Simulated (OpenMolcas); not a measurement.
# Mn²⁺ among point charges: CASSCF and CASPT2 levels and susceptibility

Aim: the splitting of the states of Mn²⁺ in the field of 2 point charges, its lowest levels with spin-orbit coupling and its magnetic susceptibility.

Program: OpenMolcas 26.06. Level of theory: state-averaged CASSCF and CASPT2, spin-orbit coupling by RASSI with atomic mean-field integrals. These are calculated values, not measurements, unless marked.

## (1) Starting point

- Species: Mn²⁺ (manganese, Z = 25, 23 electrons)
- Basis: ANO-RCC-VDZP [5s4p2d1f], 34 functions
- Scalar Hamiltonian: DKH2, point nucleus
- Inactive shells: 1s 2s 2p 3s 3p
- Active space: 5 electrons in 5 orbitals (3d)
- Some configurations of this space: 3d5
- Orbitals: optimised for each spin and parity, averaged over all roots

Outer shells as boxes (Hund's rule):

3d5
```
3d [↑ ][↑ ][↑ ][↑ ][↑ ]
```

The ion sits among 2 point charges of -2 e arranged as a linear pair (D∞h), 1.88 Å from the ion.

The work runs as a chain of OpenMolcas steps in one folder; each step below is one input file. Labels, J, g values, rates, χT and fits are worked out afterwards by a script from the matrices that RASSI stores. The input lists half of the charges; inversion (Group=XYZ) makes the rest.

## (2) GATEWAY and SEWARD: basis and integrals

a.inp

```
&GATEWAY
Coord
1

Mn 0.0 0.0 0.0
Basis=ANO-RCC-VDZP
Group=XYZ
NoMove
AngMom=0.0 0.0 0.0
AMFI
XField
1 Angstrom 0
0.000000 0.000000 1.880000 -2.000000
&SEWARD
```

The run is started by

```sh
> OMP_NUM_THREADS=1 MOLCAS_MEM=1689 MOLCAS_PROJECT=a pymolcas a.inp > a.log
```

The log of the run:

```text
Basis set label: MN.ANO-RCC...5S4P2D1F.

      Electronic valence basis set:
      ------------------
      Associated Effective Charge  25.000000 au
      Associated Actual Charge     25.000000 au
      Nuclear Model: Point charge

      Shell  nPrim  nBasis  Cartesian Spherical Contaminant
         s      21       5        X
         p      15       4        X
         d      10       2                 X
         f       6       1                 X
                  Relativistic Douglas-Kroll-Hess integrals:
                    - DKH order of Hamiltonian: 2
                    - DKH order of Properties : 0
                  Atomic mean-field integrals
```

## (3) Reference wave functions, sextets of even parity, 1 root

a.inp

```
&RASSCF
FileOrb=start.orb
Symmetry=1
Spin=6
nActEl=5 0 0
Inactive=3 6
Ras2=5 0
CIRoot=1 1 1
SDav=1
CIMx=300
Iter=120 100
PrWF=0.3
OrbListing=Nothing
MaxOrb=0
>>> COPY $Project.JobIph JOB001
```

The run is started by

```sh
> OMP_NUM_THREADS=1 MOLCAS_MEM=1689 MOLCAS_PROJECT=a pymolcas a.inp > a.log
```

start.orb holds the contracted functions of the basis, ordered by shell, or the orbitals of the step before.

The log of the run, shortened:

```text
[...]
      Number of active orbitals                  5
[...]
      Spin quantum number                      2.5
[...]
      Active orbitals                            5   0
[...]
      Number of CSFs                             1
      Number of root(s) required                 1
[...]
      Convergence after 11 iterations
[...]
      Natural orbitals and occupation numbers for root  1
      sym 1:   1.000000   1.000000   1.000000   1.000000   1.000000
::    RASSCF root number  1 Total energy:  -1158.88785067
```

## (4) Reference wave functions, quartets of even parity, 24 roots

a.inp

```
&RASSCF
FileOrb=start.orb
Symmetry=1
Spin=4
nActEl=5 0 0
Inactive=3 6
Ras2=5 0
CIRoot=24 24 1
SDav=24
CIMx=300
Iter=120 100
PrWF=0.3
OrbListing=Nothing
MaxOrb=0
>>> COPY $Project.JobIph JOB002
```

The log of the run, shortened:

```text
[...]
      Number of active orbitals                  5
[...]
      Spin quantum number                      1.5
[...]
      Active orbitals                            5   0
[...]
      Number of CSFs                            24
      Number of root(s) required                24
[...]
      Convergence after 10 iterations
[...]
      Natural orbitals and occupation numbers for root  1
      sym 1:   1.000000   1.000000   0.263748   1.000000   1.736252
      Natural orbitals and occupation numbers for root  2
      sym 1:   1.736252   1.000000   0.263748   1.000000   1.000000
      Natural orbitals and occupation numbers for root  3
      sym 1:   1.351489   0.648511   1.000000   0.648511   1.351489
::    RASSCF root number  1 Total energy:  -1158.76941086
::    RASSCF root number  2 Total energy:  -1158.76941086
::    RASSCF root number  3 Total energy:  -1158.76439700
[...]
::    RASSCF root number 21 Total energy:  -1158.62835452
::    RASSCF root number 22 Total energy:  -1158.62835452
::    RASSCF root number 23 Total energy:  -1158.62824655
::    RASSCF root number 24 Total energy:  -1158.62824655
```

## (5) Reference wave functions, doublets of even parity, 75 roots

a.inp

```
&RASSCF
FileOrb=start.orb
Symmetry=1
Spin=2
nActEl=5 0 0
Inactive=3 6
Ras2=5 0
CIRoot=75 75 1
SDav=75
CIMx=300
Iter=120 100
PrWF=0.3
OrbListing=Nothing
MaxOrb=0
>>> COPY $Project.JobIph JOB003
```

The run is started by

```sh
> OMP_NUM_THREADS=1 MOLCAS_MEM=1689 MOLCAS_PROJECT=a pymolcas a.inp > a.log
```

The log of the run, shortened:

```text
[...]
      Number of active orbitals                  5
[...]
      Spin quantum number                      0.5
[...]
      Active orbitals                            5   0
[...]
      Number of CSFs                            75
      Number of root(s) required                75
[...]
      Convergence after  9 iterations
[...]
      Natural orbitals and occupation numbers for root  1
      sym 1:   1.247932   1.000000   0.504137   1.000000   1.247932
      Natural orbitals and occupation numbers for root  2
      sym 1:   1.247932   1.000000   0.504137   1.000000   1.247932
      Natural orbitals and occupation numbers for root  3
      sym 1:   1.290212   0.662259   1.095057   0.662259   1.290212
::    RASSCF root number  1 Total energy:  -1158.69969313
::    RASSCF root number  2 Total energy:  -1158.69969313
::    RASSCF root number  3 Total energy:  -1158.69869369
[...]
::    RASSCF root number 27 Total energy:  -1158.66757587
::    RASSCF root number 28 Total energy:  -1158.66025638
::    RASSCF root number 29 Total energy:  -1158.66025638
::    RASSCF root number 30 Total energy:  -1158.65467938
```

## (6) State interaction with spin-orbit coupling

a.inp

```
&RASSI
NrOfJobIphs=3 1 24 75
1
1 2 3 4 5 6 7 8 9 10 11 12 13 14 15 16 17 18 19 20 21 22 23 24
1 2 3 4 5 6 7 8 9 10 11 12 13 14 15 16 17 18 19 20 21 22 23 24 25 26 27
28 29 30 31 32 33 34 35 36 37 38 39 40 41 42 43 44 45 46 47 48 49 50 51
52 53 54 55 56 57 58 59 60 61 62 63 64 65 66 67 68 69 70 71 72 73 74 75
IphNames
JOB001
JOB002
JOB003
EJob
SpinOrbit
DIPRint=1.0
SOCoupling=1000.0
Subsets=2
Property=9
'ANGMOM' 1 'ANGMOM' 2 'ANGMOM' 3 'MLTPL  1' 1 'MLTPL  1' 2 'MLTPL  1' 3
'AMFI' 1 'AMFI' 2 'AMFI' 3
SOProperty=3
'ANGMOM' 1 'ANGMOM' 2 'ANGMOM' 3
```

The log of the run, shortened:

```text
SPIN-FREE ENERGIES:
  (Shifted by EMIN (a.u.) =      -1158.8878506750)
 SF State       Relative EMIN(au)   Rel lowest level(eV)    D:o, cm**(-1)      L_eff
     1             0.0000000000        0.0000000000              0.0000         0.0
     2             0.1184398147        3.2229115440          25994.5347         3.4
     3             0.1184398147        3.2229115440          25994.5347         3.4
     4             0.1234536751        3.3593456367          27094.9498         3.8
     5             0.1234536751        3.3593456367          27094.9498         3.8
     6             0.1305270275        3.5518213618          28647.3713         2.7
     7             0.1305270275        3.5518213618          28647.3713         2.7
     8             0.1392966865        3.7904559393          30572.0889         3.8
     9             0.1404056023        3.8206310747          30815.4678         4.0
    10             0.1404056023        3.8206310747          30815.4678         4.0
[...]
Eigenvalues of complex Hamiltonian:
   -----------------------------------
  (Shifted by EMIN (a.u.) =      -1158.8878506750)
 SO State       Relative EMIN(au)   Rel lowest level(eV)    D:o, cm**(-1)     J-value
     1            -0.0000690863        0.0000000000              0.0000         1.2
     2            -0.0000690863        0.0000000000              0.0000         1.2
     3            -0.0000674281        0.0000451227              0.3639         2.1
     4            -0.0000674281        0.0000451227              0.3639         2.1
     5            -0.0000666029        0.0000675762              0.5450         2.5
     6            -0.0000666029        0.0000675762              0.5450         2.5
     7             0.1172808421        3.1932542277          25755.3323         2.9
     8             0.1172808421        3.1932542277          25755.3323         2.9
     9             0.1178812336        3.2095917124          25887.1030         3.1
    10             0.1178812336        3.2095917124          25887.1030         3.1
    11             0.1185758285        3.2284926017          26039.5489         3.1
[...]
```

Time for these steps: 22 s (1 thread of Arm Neoverse V2, shared host).

States without spin-orbit coupling:

| state | degeneracy | E (cm-1) | free-ion L (%) |
| --- | --- | --- | --- |
| 6Sigma | 1 | 0 | S (100) |
| 4Delta | 2 | 25995 | G (63) |
| 4Phi | 2 | 27095 | G (86) |
| 4Pi | 2 | 28647 | G (39) |
| 4Sigma | 1 | 30572 | G (98) |
| 4Gamma | 2 | 30815 | G (100) |
| 4Pi | 2 | 31718 | G (58) |
| 4Sigma | 1 | 35696 | P (100) |
| 4Delta | 2 | 36106 | D (64) |
| 4Sigma | 1 | 38109 | D (98) |
| 2Gamma | 2 | 41296 | I (72) |
| 2Phi | 2 | 41515 | I (78) |
| 2Sigma | 1 | 41520 | I (88) |
| 2Pi | 2 | 41642 | I (87) |
| 4Pi | 2 | 41891 | P (46) |
| 2Delta | 2 | 42292 | I (91) |
| 2H | 2 | 43824 | I (95) |
| 2I | 2 | 44411 | I (100) |
| 2Pi | 2 | 45233 | F (46) |
| 2Delta | 2 | 45284 | D (33) |
| 2Phi | 2 | 45810 | F (73) |
| 2Sigma | 1 | 45980 | F (76) |
| 2Sigma | 1 | 47704 | D (73) |
| 2Gamma | 2 | 47879 | G (49) |

With spin-orbit coupling:

| E (cm-1) | Degeneracy | 2S+1 | g |
| --- | --- | --- | --- |
| 0.0 | 2 | 6 | 0.00 0.00 10.01 |
| 0.4 | 2 | 6 | 0.00 0.00 6.01 |
| 0.5 | 2 | 6 | 2.00 6.01 6.01 |
| 25755 | 2 | 4 | 0.00 0.00 9.99 |
| 25887 | 2 | 4 | 0.00 0.00 5.98 |
| 26040 | 2 | 4 | 0.00 0.00 1.98 |
| 26211 | 2 | 4 | 0.00 0.00 2.00 |
| 26995 | 2 | 4 | 0.00 0.00 12.00 |
| 27071 | 2 | 4 | 0.00 0.00 8.02 |
| 27141 | 2 | 4 | 0.00 0.00 4.03 |
| 27207 | 2 | 4 | 0.00 0.00 0.02 |
| 28310 | 2 | 4 | 0.00 0.00 8.00 |
| 28547 | 2 | 4 | 0.00 0.00 3.99 |
| 28768 | 2 | 4 | 0.01 0.10 0.10 |
| 28975 | 2 | 4 | 0.04 0.04 4.00 |
| 30569 | 2 | 4 | 2.00 3.94 3.94 |
| 30575 | 2 | 4 | 0.00 0.00 6.01 |
| 30809 | 2 | 4 | 0.00 0.00 2.00 |
| 30818 | 2 | 4 | 0.00 0.00 14.01 |
| 30821 | 2 | 4 | 0.00 0.00 6.00 |
| 30824 | 2 | 4 | 0.00 0.00 10.00 |
| 31584 | 2 | 4 | 0.00 0.00 8.00 |
| 31659 | 2 | 4 | 0.00 0.00 4.00 |
| 31753 | 2 | 4 | 0.00 0.20 0.20 |

The table of states holds 24 of 58 computed; the rest, higher up, is left out. Principal g values are given for doublets only; a zero marks a field direction without first-order Zeeman splitting.

Powder χT (cm³ K/mol): 4.38 at 2 K, 4.39 at 5 K, 4.39 at 10 K, 4.39 at 20 K, 4.39 at 50 K, 4.39 at 100 K, 4.39 at 150 K, 4.39 at 200 K, 4.39 at 250 K, 4.39 at 300 K.

Orbitals of the lowest block (energies include the constant potential of the surroundings):

```csv
shell,space,energy (hartree),mean occupation,⟨r²⟩ (bohr²)
1s,inactive,-242.0542,2.000,0.00495
2s,inactive,-29.0991,2.000,0.0910
2p,inactive,-24.4579,6.000,0.0745
3s,inactive,-3.4517,2.000,0.839
3p,inactive,-2.0644,6.000,0.968
3d,RAS2,,5.000,1.75
```

[end of part 1 of 2]
